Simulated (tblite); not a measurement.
# AlH2SBr (SMILES [SH][AlH][Br]) at GFN1-xTB

Aim: a geometry optimisation of AlH2SBr. 

The results are computed with tblite 0.8.0.

20 further runs of the same task are left out: 20 set aside as unsound or not needed.

## 1. The structure to begin with

AlH2SBr has 5 atoms, charge 0, and is taken as a singlet. As SMILES, `[SH][AlH][Br]`. The shape is that of a PBE0-D4/def2-TZVP optimisation. This is one conformer, not always the lowest. The run starts from this shape.

Bond lengths: S1–Al2 2.170 Å, Al2–Br3 2.253 Å, S1–H4 1.345 Å, Al2–H5 1.569 Å. Angles: S1–Al2–Br3 118.8°, S1–Al2–H5 120.6°, Br3–Al2–H5 120.6°, Al2–S1–H4 93.1°.

## 2. A geometry optimisation at GFN1-xTB

The input, molecule.xyz:

```xyz
5

S     -1.672800    -0.006500     0.297400
Al     0.491600     0.125600     0.390900
Br     1.687800    -0.358500    -1.456100
H     -1.666700    -0.383200    -0.993500
H      1.210000     0.548800     1.719900
```

The input, job.py:

```python
import json
import numpy as np
from tblite.interface import Calculator
from tblite.interface import symbols_to_numbers
from scipy.optimize import minimize

symbols = list(map(str, np.loadtxt("molecule.xyz", skiprows=2, usecols=0, dtype=str, ndmin=1)))
numbers = np.array(symbols_to_numbers(symbols))
positions = np.loadtxt("molecule.xyz", skiprows=2, usecols=(1, 2, 3), ndmin=2) / 0.5291772

calculator = Calculator("GFN1-xTB", numbers, positions, charge=0, uhf=0)
calculator.set("verbosity", 0)
calculator.set("accuracy", 0.01)
last, frames, energies, grads = [None], [], [], []

def fun(x):
    calculator.update(x.reshape(-1, 3))
    last[0] = calculator.singlepoint(last[0])
    return float(last[0].get('energy')), last[0].get('gradient').ravel()

def show(x):
    e, g = fun(x)
    frames.append(x.reshape(-1, 3).tolist())
    energies.append(e)
    grads.append(g.reshape(-1, 3).tolist())
    print(f"{len(energies) - 1:4d} {e:16.9f} {np.abs(g).max():12.3e} {np.linalg.norm(g):12.3e}")

print("step      energy/Eh       max grad     grad norm")
show(positions.ravel())
opt = minimize(fun, positions.ravel(), jac=True, method="BFGS", callback=show, options={"gtol": 3e-05, "maxiter": 500})
print("converged:", opt.success, "-", opt.message)
fun(opt.x)
res = last[0]
final = opt.x.reshape(-1, 3)
print("final geometry (angstrom)")
for s, p in zip(symbols, final * 0.529177210903):
    print(f"{s:<2} {p[0]:12.6f} {p[1]:12.6f} {p[2]:12.6f}")
print(f"total energy: {res.get('energy'):.8f} Eh")
eps = np.atleast_2d(res.get("orbital-energies")) * 27.211386
occ = np.atleast_2d(res.get("orbital-occupations"))
filled = occ.sum(axis=0) if eps.shape[0] == 1 else occ[0]
homo = np.nonzero(filled > 0.5)[0].max()
print("  MO   occupation   energy/eV")
for i in range(max(0, homo - 4), min(eps.shape[1], homo + 5)):
    print(f"{i + 1:4d} {filled[i]:10.4f} {eps[0, i]:12.4f}")
mu = res.get("dipole") * 2.541746
print(f"Dipole moment: {np.linalg.norm(mu):.4f} D, components " + " ".join(f"{c:.4f}" for c in mu))
q = res.get("charges")
print("Charges:", " ".join(f"{s}{i + 1}={c:+.4f}" for i, (s, c) in enumerate(zip(symbols, q))))
out = {k: np.asarray(res.get(k)).tolist() for k in ("energy", "gradient", "charges", "dipole", "orbital-energies", "orbital-occupations")}
out.update(symbols=symbols, positions=(positions * 0.529177210903).tolist(), final=final.tolist(), frames=frames, step_energies=energies, grads=grads, success=bool(opt.success))
json.dump(out, open("results.json", "w"))
```

The run is started by

```sh
python job.py
```

Log:

```text
step      energy/Eh       max grad     grad norm
   0    -10.061763740    2.224e-02    3.690e-02
   1    -10.062848512    1.373e-02    2.226e-02
   2    -10.063533519    3.628e-03    5.834e-03
   3    -10.063571409    2.961e-03    5.037e-03
   4    -10.063626233    2.749e-03    3.825e-03
   5    -10.063655962    1.653e-03    2.796e-03
   6    -10.063666067    1.401e-03    2.086e-03
   7    -10.063673017    1.241e-03    1.805e-03
   8    -10.063679175    1.001e-03    1.948e-03
   9    -10.063688479    1.324e-03    2.301e-03
  10    -10.063698813    1.290e-03    2.352e-03
  11    -10.063706560    7.682e-04    1.694e-03
  12    -10.063709943    4.423e-04    7.885e-04
  13    -10.063710676    2.128e-04    3.558e-04
  14    -10.063710828    1.621e-04    2.391e-04
  15    -10.063710915    1.532e-04    2.164e-04
  16    -10.063711023    2.017e-04    2.639e-04
  17    -10.063711194    2.590e-04    3.521e-04
  18    -10.063711452    2.546e-04    4.111e-04
  19    -10.063711712    1.741e-04    3.342e-04
  20    -10.063711836    1.056e-04    1.772e-04
  21    -10.063711876    7.969e-05    1.197e-04
  22    -10.063711900    7.859e-05    1.336e-04
  23    -10.063711941    1.042e-04    1.708e-04
  24    -10.063712011    1.412e-04    2.164e-04
  25    -10.063712125    1.666e-04    2.526e-04
  26    -10.063712271    1.460e-04    2.270e-04
  27    -10.063712323    8.269e-05    1.297e-04
  28    -10.063712344    1.427e-05    2.063e-05
converged: True - Optimization terminated successfully.
final geometry (angstrom)
S     -1.658746    -0.011118     0.277938
Al     0.461129     0.137272     0.437172
Br     1.685215    -0.355833    -1.447254
H     -1.666739    -0.383573    -0.993880
H      1.229041     0.539452     1.684625
total energy: -10.06371234 Eh
  MO   occupation   energy/eV
   5     2.0000     -12.5006
   6     2.0000     -12.2228
   7     2.0000     -12.1823
   8     2.0000     -11.7525
   9     2.0000     -11.6690
  10     0.0000      -6.3198
  11     0.0000      -4.0352
  12     0.0000      -3.8628
  13     0.0000      -2.7888
Dipole moment: 1.2834 D, components -0.7152 0.2681 1.0314
Charges: S1=-0.2092 Al2=+0.2664 Br3=-0.1124 H4=+0.1550 H5=-0.0998
```

It took 0.86 s on 1 thread of Intel Xeon at 2.70GHz, shared host; peak memory 0.084 GiB.

The path in brief:

| step | energy from the first frame kept (eV) | largest force (eV/Å) |
| --- | --- | --- |
| 0 | 0.0000 | 1.4352 |
| 2 | -0.0482 | 0.1954 |
| 4 | -0.0507 | 0.1639 |
| 6 | -0.0518 | 0.0742 |
| 8 | -0.0521 | 0.0688 |
| 10 | -0.0527 | 0.0691 |
| 12 | -0.0530 | 0.0263 |
| 14 | -0.0530 | 0.0100 |
| 16 | -0.0530 | 0.0104 |
| 18 | -0.0530 | 0.0131 |
| 20 | -0.0530 | 0.0057 |
| 22 | -0.0530 | 0.0041 |
| 24 | -0.0530 | 0.0081 |
| 26 | -0.0530 | 0.0085 |
| 28 | -0.0530 | 0.0007 |

After the run. Bond lengths: S1–Al2 2.131 Å, Al2–Br3 2.301 Å, S1–H4 1.325 Å, Al2–H5 1.519 Å. Angles: S1–Al2–Br3 116.9°, S1–Al2–H5 125.6°, Br3–Al2–H5 117.4°, Al2–S1–H4 95.6°.

## 3. Outcome

Level: GFN1-xTB.

| quantity | value |
| --- | --- |
| total energy at the end | -10.06371 Eh |
| dipole moment | 1.28 D |
| HOMO energy | -11.67 eV |
| LUMO energy | -6.32 eV |
| HOMO–LUMO gap | 5.35 eV |

What this shows: At the final geometry: Bond lengths: S1–Al2 2.131 Å, Al2–Br3 2.301 Å, S1–H4 1.325 Å, Al2–H5 1.519 Å. Angles: S1–Al2–Br3 116.9°, S1–Al2–H5 125.6°, Br3–Al2–H5 117.4°, Al2–S1–H4 95.6°. The optimisation took 28 steps and changed the energy by -0.053 eV.
